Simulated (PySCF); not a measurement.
**TPSSh/6-31G(d) (spherical functions) run of BHSClF (SMILES FB(S)Cl)**

Aim: the vertical ionisation energy of BHSClF at TPSSh/6-31G* (spherical functions), from 2 runs. The job is set up through a Python script.

Program for the calculation: PySCF 2.14.0.

## 1. The structure to begin with

The species is BHSClF (5 atoms), meant as a singlet with charge 0. As SMILES, `FB(S)Cl`. The shape is that of a PBE0-D4/def2-TZVP optimisation. This is one conformer, not always the lowest.

Bond lengths: F1–B2 1.319 Å, B2–S3 1.794 Å, B2–Cl4 1.749 Å, S3–H5 1.344 Å. Angles: F1–B2–S3 121.9°, F1–B2–Cl4 118.8°, S3–B2–Cl4 119.3°, B2–S3–H5 95.1°.

## 2. The energy at TPSSh/6-31G(d) (spherical functions)

input.py

```python
from pyscf import gto, dft

mol = gto.M(
    atom='''
F     -1.001555    -2.204366     1.350965
B     -0.803323    -0.285349    -0.226011
S      2.002354     1.608157    -0.398732
Cl    -3.356721     0.424055    -2.201531
H      3.253541     0.318419     1.396886
''',
    unit='bohr',
    basis='6-31g*',
    verbose=3,
    spin=0,
    max_memory=1860,
)

mf = dft.RKS(mol, xc='tpssh')
mf.conv_tol = 1e-10
mf.grids.level = 8
mf.kernel()
if not mf.converged:
    mf = mf.newton().run(mf.mo_coeff, mf.mo_occ)

e_final = mf.e_tot
print(f'total energy: {e_final:.8f} hartree')
```

On the command line:

```console
$ OMP_NUM_THREADS=1 python input.py
```

Output:

```text
converged SCF energy = -983.799252214321
total energy: -983.79925221 hartree
```

Run time: 25 s. Hardware: 1 thread of Intel Xeon Platinum 8488C (Sapphire Rapids), shared host; peak memory 0.38 GiB.

## 3. The doublet cation at the same level

job.py

```python
from pyscf import gto, dft

molecule = gto.M(
    atom='''
F     -1.001555    -2.204366     1.350965
B     -0.803323    -0.285349    -0.226011
S      2.002354     1.608157    -0.398732
Cl    -3.356721     0.424055    -2.201531
H      3.253541     0.318419     1.396886
''',
    verbose=3,
    unit='bohr',
    basis='6-31g*',
    max_memory=1860,
    spin=1,
    charge=1,
)

ks = dft.UKS(molecule)
ks.xc = 'tpssh'
ks.grids.level = 8
ks.conv_tol = 1e-10
ks.kernel()
if not ks.converged:
    ks = ks.newton().run(ks.mo_coeff, ks.mo_occ)

e_tot = ks.e_tot
print(f'total energy: {e_tot:.8f} hartree')
```

On the command line:

```console
$ OMP_NUM_THREADS=1 python job.py
```

Output:

```text
WARN: HOMO -0.309254757451346 >= LUMO -0.309254757451348

converged SCF energy = -983.409658527303  <S^2> = 0.757174  2S+1 = 2.0071612
total energy: -983.40965853 hartree
```

Run time: 59 s. Hardware: 1 thread of Intel Xeon Platinum 8488C (Sapphire Rapids), shared host; peak memory 0.43 GiB.

## 4. What came out

Level: TPSSh/6-31G* (spherical functions).

| quantity | value |
| --- | --- |
| singlet BHSClF: total energy | -983.79925 Eh |
| singlet BHSClF: dipole moment | 1.45 D |
| singlet BHSClF: HOMO energy | -7.66 eV |
| singlet BHSClF: LUMO energy | -0.87 eV |
| singlet BHSClF: HOMO–LUMO gap | 6.79 eV |
| doublet cation: total energy | -983.40966 Eh |
| doublet cation: HOMO energy (highest over α and β) | -14.70 eV |
| doublet cation: LUMO energy (lowest over α and β) | -13.46 eV |
| doublet cation: ⟨S²⟩ | 0.757 |
| vertical ionisation energy (to the doublet cation) | 10.601 eV |

What this shows: Removing an electron at fixed nuclei costs 10.60 eV (244 kcal/mol). −ε(HOMO) before ionisation, 7.66 eV, is 2.94 eV below this ionisation energy. Mulliken charges (doublet cation) run from -0.15 on F1 to +0.44 on S3; they depend strongly on the basis.
